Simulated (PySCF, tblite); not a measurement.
# CH₃+: Lewis adducts, NMR shifts, part 2 of 4

tblite 0.8.0 and PySCF 2.14.0. Atoms count from 0. The steps go on from the part before.

## (12) Single point (CH3+): wB97X-D3(BJ)/ma-def2-TZVP

Geometry: PBE0-D3(BJ)/def2-SVP.

Job settings and geometry (Å):

```
{"job": {"kind": "sp", "xc": "wB97X", "basis": "ma-def2-TZVP", "d3": "d3bj", "grid": 2}, "charge": 1, "multiplicity": 1}
C      0.005278     0.002453    -0.010964
H      1.055789    -0.325777     0.079217
H     -0.804015    -0.746415    -0.072094
H     -0.236084     1.079622    -0.041651
```

The log of the run:

```text
coarse grid: 2952 points
cycle   1  E = -39.4659262422  dE =  1.569e-01  |g| = 3.864e-01  |ddm| = 1.078e+00
cycle   2  E = -39.5098551366  dE = -4.393e-02  |g| = 2.020e-01  |ddm| = 3.637e-01
cycle   3  E = -39.5184703501  dE = -8.615e-03  |g| = 1.392e-02  |ddm| = 1.201e-01
cycle   4  E = -39.5185461035  dE = -7.575e-05  |g| = 1.530e-03  |ddm| = 2.339e-02
cycle   5  E = -39.5185474019  dE = -1.298e-06  |g| = 1.765e-04  |ddm| = 3.554e-03
final grid: 27328 points
cycle   6  E = -39.5150385573  dE = -8.354e-06  |g| = 1.065e-03  |ddm| = 6.932e-03
cycle   7  E = -39.5150388100  dE = -2.527e-07  |g| = 4.240e-04  |ddm| = 7.716e-04
cycle   8  E = -39.5150388477  dE = -3.771e-08  |g| = 5.558e-05  |ddm| = 2.846e-04
cycle   9  E = -39.5150388490  dE = -1.305e-09  |g| = 6.779e-06  |ddm| = 5.362e-05
converged SCF energy = -39.5150388490
```

Wall time 0.6 s (1 thread of Intel Xeon Platinum 8488C, shared host).

Orbitals, density, ELF and potential are computed afterwards from the orbital file.

Frontier orbitals at wB97X/ma-def2-TZVP, with the share of their density that lies nearest to each atom:

| orbital | energy (eV) | lies on |
| --- | --- | --- |
| HOMO | -24.27 | C0 33 %; H2, H3 about 32 % each |
| LUMO | -10.28 | C0 68 %; H1, H2, H3 about 11 % each |

ELF in a plane through or near 4 of the atoms.

Values, 10 rows by 14 columns:
```
0.00 0.00 0.00 0.00 0.00 0.00 0.00 0.00 0.00 0.00 0.00 0.00 0.00 0.00
0.00 0.00 0.00 0.00 0.00 0.00 0.00 0.00 0.00 0.00 0.00 0.00 0.00 0.00
0.00 0.00 0.00 0.00 0.03 0.64 0.73 0.26 0.01 0.00 0.00 0.00 0.00 0.00
0.00 0.00 0.00 0.02 0.94 1.00 1.00 0.86 0.17 0.14 0.05 0.00 0.00 0.00
0.00 0.00 0.00 0.03 0.73 0.98 0.99 0.83 0.89 0.98 0.97 0.14 0.00 0.00
0.00 0.00 0.00 0.01 0.23 0.77 0.65 0.34 0.99 1.00 0.99 0.36 0.00 0.00
0.00 0.00 0.00 0.04 0.90 1.00 1.00 0.89 0.59 0.79 0.74 0.02 0.00 0.00
0.00 0.00 0.00 0.00 0.67 0.99 0.99 0.80 0.06 0.02 0.00 0.00 0.00 0.00
0.00 0.00 0.00 0.00 0.00 0.06 0.11 0.01 0.00 0.00 0.00 0.00 0.00 0.00
0.00 0.00 0.00 0.00 0.00 0.00 0.00 0.00 0.00 0.00 0.00 0.00 0.00 0.00
```
The map spans 7.4 Å across and 7.1 Å up, centred on the molecule. Atoms in the plane (x, y in Å): C0 (0.0, 0.0), H1 (1.1, 0.0), H2 (-0.6, 1.0), H3 (-0.5, -1.0).

log10 of the density (e/Å³) in the same plane.

Ten even steps from '0' (-4.0) to '9' (1.4):
```
0000000000000000000000000000
0000000000000000000000000000
0000000000000000000000000000
0000000011222221110000000000
0000000123333332221000000000
0000001234555544332211000000
0000012345666655443321100000
0000012345778776655443210000
0000012346777777666543211000
0000012345677998777654311000
0000012345677998777654311000
0000012346777777666543210000
0000012345778776655443210000
0000012345666655443321100000
0000001234555544332211000000
0000000123333332221000000000
0000000012222221110000000000
0000000000000000000000000000
0000000000000000000000000000
0000000000000000000000000000
```
The map spans 7.4 Å across and 7.1 Å up, centred on the molecule. Atoms in the plane (x, y in Å): C0 (0.0, 0.0), H1 (1.1, 0.0), H2 (-0.6, 1.0), H3 (-0.5, -1.0).

On the surface of density 0.002 e/bohr³ the electrostatic potential runs from 7.47 to 10.59 V.

## (13) Single point (CH4): wB97X-D3(BJ)/ma-def2-TZVP

Geometry: PBE0-D3(BJ)/def2-SVP.

Job settings and geometry (Å):

```
{"job": {"kind": "sp", "xc": "wB97X", "basis": "ma-def2-TZVP", "d3": "d3bj", "grid": 2}, "charge": 0, "multiplicity": 1}
C      0.030401     0.015015    -0.237292
H      0.989007    -0.290355     0.202770
H     -0.751946    -0.695836     0.060123
H     -0.232794     1.019586     0.119610
H      0.117389     0.026603    -1.331905
```

The log of the run:

```text
coarse grid: 3568 points
cycle   1  E = -40.5584321583  dE = -2.093e-01  |g| = 1.255e-01  |ddm| = 1.172e+00
cycle   2  E = -40.5609133711  dE = -2.481e-03  |g| = 7.605e-02  |ddm| = 1.009e-01
cycle   3  E = -40.5622190377  dE = -1.306e-03  |g| = 7.605e-03  |ddm| = 3.815e-02
cycle   4  E = -40.5622357083  dE = -1.667e-05  |g| = 5.485e-04  |ddm| = 5.675e-03
cycle   5  E = -40.5622358852  dE = -1.769e-07  |g| = 1.011e-04  |ddm| = 1.245e-03
final grid: 32696 points
cycle   6  E = -40.5584317234  dE = -1.123e-05  |g| = 1.726e-03  |ddm| = 1.142e-02
cycle   7  E = -40.5584321537  dE = -4.303e-07  |g| = 1.134e-03  |ddm| = 1.617e-03
cycle   8  E = -40.5584324357  dE = -2.820e-07  |g| = 6.912e-05  |ddm| = 5.764e-04
cycle   9  E = -40.5584324377  dE = -2.058e-09  |g| = 9.602e-06  |ddm| = 1.210e-04
converged SCF energy = -40.5584324377
```

Wall time 0.75 s (1 thread of Intel Xeon Platinum 8488C, shared host).

## (14) Geometry optimisation with GFN2-xTB

This step treats C2H6, `CC`.

Job settings and geometry (Å):

```
{"job": {"kind": "relax", "xc": "GFN2-xTB", "basis": "xTB"}, "charge": 0, "multiplicity": 1}
C      0.021500    -0.003700    -0.016200
H      1.045100    -0.317100     0.056200
H     -0.786600    -0.754000    -0.068900
H     -0.238600     1.094200    -0.062300
C      0.153800     0.077700    -1.523000
H      1.174700     0.306500    -1.967200
H     -0.101200    -0.833600    -2.157100
H     -0.442600     0.867400    -2.088200
```

The log of the run:

```text
step      E/eV     max force
  0    -197.82951    6.239
  1    -198.64307    3.605
  2    -199.27508    1.433
  3    -199.42520    0.931
  4    -199.50051    0.673
  5    -199.52971    0.472
  6    -199.54954    0.434
  7    -199.57004    0.304
  8    -199.57631    0.152
  9    -199.57751    0.089
 10    -199.57804    0.083
 11    -199.57954    0.119
 12    -199.58234    0.196
 13    -199.58782    0.289
 14    -199.59424    0.296
 15    -199.59860    0.259
 16    -199.60271    0.202
 17    -199.60619    0.218
 18    -199.61296    0.296
 19    -199.61949    0.275
 20    -199.62432    0.221
 21    -199.62713    0.158
 22    -199.62907    0.117
 23    -199.63064    0.176
 24    -199.63202    0.090
 25    -199.63253    0.035
 26    -199.63264    0.029
 27    -199.63274    0.021
 28    -199.63280    0.011
 29    -199.63281    0.005
```

Along the way:

| step | energy from step 0 (eV) | largest force (eV/Å) |
| --- | --- | --- |
| 0 | 0.0000 | 6.2394 |
| 1 | -0.8136 | 3.6054 |
| 2 | -1.4456 | 1.4332 |
| 3 | -1.5957 | 0.9313 |
| 4 | -1.6710 | 0.6731 |
| 5 | -1.7002 | 0.4716 |
| 6 | -1.7200 | 0.4337 |
| 7 | -1.7405 | 0.3040 |
| 8 | -1.7468 | 0.1517 |
| 9 | -1.7480 | 0.0886 |
| 10 | -1.7485 | 0.0833 |
| 11 | -1.7500 | 0.1193 |
| 12 | -1.7528 | 0.1960 |
| 13 | -1.7583 | 0.2885 |
| 14 | -1.7647 | 0.2964 |
| 15 | -1.7691 | 0.2587 |
| 16 | -1.7732 | 0.2017 |
| 17 | -1.7767 | 0.2181 |
| 18 | -1.7834 | 0.2958 |
| 19 | -1.7900 | 0.2751 |
| 20 | -1.7948 | 0.2205 |
| 21 | -1.7976 | 0.1577 |
| 22 | -1.7996 | 0.1167 |
| 23 | -1.8011 | 0.1756 |
| 24 | -1.8025 | 0.0901 |
| 25 | -1.8030 | 0.0345 |
| 26 | -1.8031 | 0.0294 |
| 27 | -1.8032 | 0.0214 |
| 28 | -1.8033 | 0.0107 |
| 29 | -1.8033 | 0.0049 |

Close pairs (by a distance rule), those that changed most:

| bond | before (Å) | after (Å) | change (Å) |
| --- | --- | --- | --- |
| C4–H7 | 1.140 | 1.088 | -0.052 |
| C4–H6 | 1.139 | 1.088 | -0.051 |
| C4–H5 | 1.137 | 1.088 | -0.049 |
| C0–H3 | 1.129 | 1.088 | -0.041 |
| C0–H2 | 1.104 | 1.088 | -0.016 |
| C0–H1 | 1.073 | 1.088 | +0.015 |
| C0–C4 | 1.515 | 1.521 | +0.007 |

The end geometry stands in the next job.

## (15) Vibrational analysis with GFN2-xTB

Job settings and geometry (Å):

```
{"job": {"kind": "ir", "xc": "GFN2-xTB", "basis": "xTB"}, "charge": 0, "multiplicity": 1}
C      0.030918     0.023460    -0.221720
H      0.847172    -0.545120     0.218214
H     -0.905816    -0.456038     0.053254
H      0.041556     1.023626     0.205913
C      0.175794     0.085963    -1.734955
H      1.111855     0.566495    -2.010611
H      0.166622    -0.914147    -2.162812
H     -0.641929     0.653229    -2.174022
```

The log of the run:

```text
mode    cm-1     km/mol
  1     300.9      0.00
  2     860.9      9.54
  3     861.1      9.58
  4    1069.3      0.00
  5    1209.4      0.00
  6    1209.5      0.00
  7    1400.1      0.38
  8    1434.2      0.00
  9    1507.6      0.03
 10    1507.8      0.04
 11    1509.3      4.12
 12    1509.5      4.16
 13    3023.4      0.02
 14    3024.1      0.02
 15    3035.1      0.13
 16    3040.2     90.51
 17    3040.9     90.46
 18    3042.2     56.29
ZPE 194.906  H(298)-E 206.495  G(298)-E 138.655 kJ/mol  S 227.54 J/(mol K)
```

The strongest bands and the atoms that carry them (share of the mass-weighted mode):

| cm⁻¹ | km/mol | atoms |
| --- | --- | --- |
| 861 | 9.5 | H5 28 %, H2 28 %, H1 10 %, H7 10 % |
| 861 | 9.6 | H6 22 %, H3 22 %, H1 21 %, H7 21 % |
| 1400 | 0.4 | H3 14 %, H2 14 %, H7 14 %, H1 14 % |
| 1509 | 4.1 | H6 26 %, H3 21 %, H1 18 %, H7 17 % |
| 1510 | 4.2 | H2 25 %, H5 25 %, H1 16 %, H7 12 % |
| 3040 | 90.5 | H6 40 %, H3 40 % |
| 3041 | 90.5 | H1 33 %, H7 29 %, H5 14 %, H2 13 % |
| 3042 | 56.3 | H2 33 %, H5 30 %, H1 13 %, H7 10 % |

## (16) Relaxing the molecule at PBE0-D3(BJ)/def2-SVP

This step treats C₂H₆, `CC`.

Settings changed since step 15:

```diff
@@ -1,2 +1,2 @@
-{"job": {"kind": "ir", "xc": "GFN2-xTB", "basis": "xTB"}, "charge": 0, "multiplicity": 1}
+{"job": {"xc": "PBE0", "basis": "def2-SVP", "d3": "d3bj", "grid": 1, "kind": "geom"}, "charge": 0, "multiplicity": 1}
 C      0.030918     0.023460    -0.221720
```

The log of the run:

```text
step   0  E = -79.66589898  max force = 0.012804
step   1  E = -79.66677617  max force = 0.002255
step   2  E = -79.66678589  max force = 0.000067
optimisation converged
```

Run time: 1.8 s. Hardware: 1 thread of Intel Xeon Platinum 8488C, shared host.

Step by step:

| step | energy from step 0 (eV) | largest force component (eV/Å) |
| --- | --- | --- |
| 0 | 0.0000 | 0.6584 |
| 1 | -0.0239 | 0.1160 |
| 2 | -0.0241 | 0.0034 |

Close pairs (by a distance rule), those that changed most:

| bond | before (Å) | after (Å) | change (Å) |
| --- | --- | --- | --- |
| C0–H2 | 1.088 | 1.101 | +0.014 |
| C0–H1 | 1.088 | 1.101 | +0.014 |
| C4–H5 | 1.088 | 1.101 | +0.014 |
| C4–H7 | 1.088 | 1.101 | +0.014 |
| C0–H3 | 1.088 | 1.101 | +0.014 |
| C4–H6 | 1.088 | 1.101 | +0.014 |
| C0–C4 | 1.521 | 1.519 | -0.003 |

The next job starts from the end point, and lists it.

| at the end point | value |
| --- | --- |
| point group (found at 0.08 Å tolerance) | D3d |
| rotational constants (GHz, main isotopes) | 79.691, 20.043, 20.042 |
| dipole moment (D) | 0.00 |

## (17) Single point (C₂H₆): wB97X-D3(BJ)/ma-def2-TZVP

Geometry: PBE0-D3(BJ)/def2-SVP.

Job settings and geometry (Å):

```
{"job": {"kind": "sp", "xc": "wB97X", "basis": "ma-def2-TZVP", "d3": "d3bj", "grid": 2}, "charge": 0, "multiplicity": 1}
C      0.029958     0.021390    -0.223213
H      0.849192    -0.551795     0.238674
H     -0.914432    -0.462702     0.071382
H      0.037783     1.025455     0.229376
C      0.176690     0.087982    -1.733484
H      1.120905     0.572394    -2.028111
H      0.169188    -0.916101    -2.186038
H     -0.642754     0.660862    -2.195372
```

The log of the run:

```text
coarse grid: 5896 points
cycle   1  E = -79.9083315511  dE = -6.753e-02  |g| = 1.438e-01  |ddm| = 1.615e+00
cycle   2  E = -79.9124599530  dE = -4.128e-03  |g| = 7.787e-02  |ddm| = 1.289e-01
cycle   3  E = -79.9138548127  dE = -1.395e-03  |g| = 1.728e-02  |ddm| = 4.654e-02
cycle   4  E = -79.9139355603  dE = -8.075e-05  |g| = 9.314e-04  |ddm| = 1.358e-02
cycle   5  E = -79.9139360351  dE = -4.748e-07  |g| = 1.669e-04  |ddm| = 2.014e-03
final grid: 54648 points
cycle   6  E = -79.9068573870  dE = -2.114e-05  |g| = 2.088e-03  |ddm| = 1.760e-02
cycle   7  E = -79.9068580229  dE = -6.359e-07  |g| = 1.390e-03  |ddm| = 2.109e-03
cycle   8  E = -79.9068584623  dE = -4.394e-07  |g| = 1.205e-04  |ddm| = 7.847e-04
cycle   9  E = -79.9068584680  dE = -5.759e-09  |g| = 1.658e-05  |ddm| = 1.687e-04
converged SCF energy = -79.9068584680
```

Run time: 1.3 s. Hardware: 1 thread of Intel Xeon Platinum 8488C, shared host.

## (18) Single point (CH₃−, [CH3-]): wB97X-D3(BJ)/ma-def2-TZVP

Geometry: PBE0-D3(BJ)/def2-SVP.

Job settings and geometry (Å):

```
{"job": {"kind": "sp", "xc": "wB97X", "basis": "ma-def2-TZVP", "d3": "d3bj", "grid": 2}, "charge": -1, "multiplicity": 1}
C      0.012388     0.009096     0.389627
H      0.983553     0.201593    -0.166310
H     -0.313105    -0.950109    -0.123410
H     -0.662452     0.749003    -0.145526
```

The log of the run:

```text
coarse grid: 2952 points
cycle   1  E = -39.7999689097  dE = -2.066e-01  |g| = 4.433e-01  |ddm| = 1.107e+00
cycle   2  E = -39.8153543632  dE = -1.539e-02  |g| = 4.636e-01  |ddm| = 8.425e-01
cycle   3  E = -39.8750097220  dE = -5.966e-02  |g| = 2.430e-02  |ddm| = 3.916e-01
cycle   4  E = -39.8753596905  dE = -3.500e-04  |g| = 1.079e-02  |ddm| = 4.815e-02
cycle   5  E = -39.8754589180  dE = -9.923e-05  |g| = 2.705e-03  |ddm| = 3.507e-02
cycle   6  E = -39.8754739830  dE = -1.507e-05  |g| = 8.489e-04  |ddm| = 1.927e-02
cycle   7  E = -39.8754765346  dE = -2.552e-06  |g| = 2.489e-04  |ddm| = 1.044e-02
final grid: 27328 points
cycle   8  E = -39.8720019062  dE = -7.132e-06  |g| = 1.232e-03  |ddm| = 1.088e-02
cycle   9  E = -39.8720022472  dE = -3.410e-07  |g| = 1.082e-03  |ddm| = 2.194e-03
cycle  10  E = -39.8720025754  dE = -3.281e-07  |g| = 1.659e-04  |ddm| = 9.161e-04
cycle  11  E = -39.8720026363  dE = -6.096e-08  |g| = 7.913e-05  |ddm| = 8.595e-04
cycle  12  E = -39.8720026572  dE = -2.088e-08  |g| = 2.608e-05  |ddm| = 7.157e-04
cycle  13  E = -39.8720026599  dE = -2.688e-09  |g| = 6.198e-06  |ddm| = 3.200e-04
converged SCF energy = -39.8720026599
```

It took 0.35 s on 1 thread of Intel Xeon Platinum 8488C, shared host.

## (19) Geometry optimisation with GFN2-xTB

This step treats C₄H₉O+, `C[O+]=C(C)C`.

Job settings and geometry (Å):

```
{"job": {"kind": "relax", "xc": "GFN2-xTB", "basis": "xTB"}, "charge": 1, "multiplicity": 1}
C      0.021500    -0.003700    -0.016200
H      1.045100    -0.317100     0.056200
H     -0.786600    -0.754000    -0.068900
H     -0.238600     1.094200    -0.062300
O     -0.250200     0.123100     1.432500
C     -0.466600     0.228100     2.596400
C     -1.852300     0.404400     3.143500
C      0.677200     0.208300     3.622000
H     -1.955500     1.405600     3.571000
H     -2.057900    -0.311400     3.980300
H     -2.591800     0.254300     2.342900
H      0.575900    -0.718300     4.232100
H      1.621300     0.203400     3.115200
H      0.610000     1.054100     4.296700
```

The log of the run:

```text
step      E/eV     max force
  0    -454.14699    4.952
  1    -454.52115    5.280
  2    -454.93911    2.221
  3    -455.17401    0.871
  4    -455.22436    0.653
  5    -455.29319    0.522
  6    -455.30871    0.381
  7    -455.33362    0.293
  8    -455.34352    0.366
  9    -455.35394    0.489
 10    -455.36958    0.680
 11    -455.38586    0.692
 12    -455.42112    0.787
 13    -455.49129    0.908
 14    -455.59890    0.925
 15    -455.64783    0.576
 16    -455.68171    0.503
 17    -455.78648    0.816
 18    -455.81843    0.494
 19    -455.88911    0.496
 20    -455.92858    0.572
 21    -455.99156    0.619
 22    -456.05630    0.605
 23    -456.10980    0.552
 24    -456.15072    0.532
 25    -456.18604    0.405
 26    -456.20465    0.636
 27    -456.21899    0.277
 28    -456.22779    0.304
 29    -456.23638    0.269
 30    -456.24146    0.238
 31    -456.24503    0.113
 32    -456.24657    0.114
 33    -456.24811    0.151
 34    -456.25002    0.160
 35    -456.25239    0.135
 36    -456.25451    0.120
 37    -456.25586    0.102
 38    -456.25662    0.076
 39    -456.25713    0.048
 40    -456.25748    0.056
 41    -456.25769    0.039
 42    -456.25781    0.027
 43    -456.25788    0.022
 44    -456.25795    0.031
 45    -456.25805    0.041
 46    -456.25820    0.046
 47    -456.25848    0.058
 48    -456.25897    0.082
 49    -456.25978    0.102
 50    -456.26106    0.143
 51    -456.26295    0.202
 52    -456.26608    0.234
 53    -456.27025    0.199
 54    -456.27321    0.267
 55    -456.27589    0.150
 56    -456.27912    0.110
 57    -456.28118    0.141
 58    -456.28295    0.107
 59    -456.28545    0.154
 60    -456.28864    0.156
 61    -456.29015    0.135
 62    -456.29144    0.071
 63    -456.29226    0.074
 64    -456.29361    0.079
 65    -456.29431    0.066
 66    -456.29474    0.041
 67    -456.29504    0.045
 68    -456.29526    0.045
 69    -456.29557    0.043
 70    -456.29605    0.055
 71    -456.29678    0.066
 72    -456.29758    0.061
 73    -456.29819    0.058
 74    -456.29863    0.065
 75    -456.29912    0.064
 76    -456.29971    0.054
 77    -456.30019    0.042
 78    -456.30042    0.035
 79    -456.30054    0.030
 80    -456.30069    0.033
 81    -456.30097    0.051
 82    -456.30143    0.057
 83    -456.30201    0.070
 84    -456.30265    0.079
 85    -456.30332    0.072
 86    -456.30512    0.115
 87    -456.30751    0.139
 88    -456.31003    0.135
 89    -456.31162    0.150
 90    -456.31241    0.079
 91    -456.31331    0.068
 92    -456.31372    0.060
 93    -456.31412    0.046
 94    -456.31444    0.048
 95    -456.31466    0.027
 96    -456.31477    0.023
 97    -456.31480    0.011
 98    -456.31482    0.010
```

Hardware: 1 thread of Intel Xeon Platinum 8488C, shared host.

The steps of the relaxation: (not every step is listed)

| step | energy from step 0 (eV) | largest force (eV/Å) |
| --- | --- | --- |
| 0 | 0.0000 | 4.9520 |
| 1 | -0.3742 | 5.2799 |
| 2 | -0.7921 | 2.2205 |
| 3 | -1.0270 | 0.8709 |
| 4 | -1.0774 | 0.6534 |
| 5 | -1.1462 | 0.5224 |
| 6 | -1.1617 | 0.3805 |
| 7 | -1.1866 | 0.2932 |
| 8 | -1.1965 | 0.3661 |
| 16 | -1.5347 | 0.5027 |
| 24 | -2.0037 | 0.5322 |
| 32 | -2.0996 | 0.1145 |
| 40 | -2.1105 | 0.0562 |
| 48 | -2.1120 | 0.0817 |
| 56 | -2.1321 | 0.1098 |
| 64 | -2.1466 | 0.0795 |
| 72 | -2.1506 | 0.0605 |
| 80 | -2.1537 | 0.0330 |
| 88 | -2.1630 | 0.1349 |
| 93 | -2.1671 | 0.0464 |
| 94 | -2.1674 | 0.0475 |
| 95 | -2.1677 | 0.0271 |
| 96 | -2.1678 | 0.0233 |
| 97 | -2.1678 | 0.0106 |
| 98 | -2.1678 | 0.0098 |

Close pairs (by a distance rule), those that changed most:

| bond | before (Å) | after (Å) | change (Å) |
| --- | --- | --- | --- |
| O4–C5 | 1.188 | 1.266 | +0.077 |
| C5–C7 | 1.536 | 1.466 | -0.071 |
| C0–O4 | 1.479 | 1.422 | -0.057 |
| C0–H3 | 1.129 | 1.092 | -0.037 |
| C6–H9 | 1.120 | 1.086 | -0.035 |
| C5–C6 | 1.500 | 1.467 | -0.034 |
| C7–H11 | 1.114 | 1.092 | -0.022 |
| C0–H1 | 1.073 | 1.089 | +0.016 |

The final coordinates are the input of the step that follows.

(Part 2 of 4 ends here.)
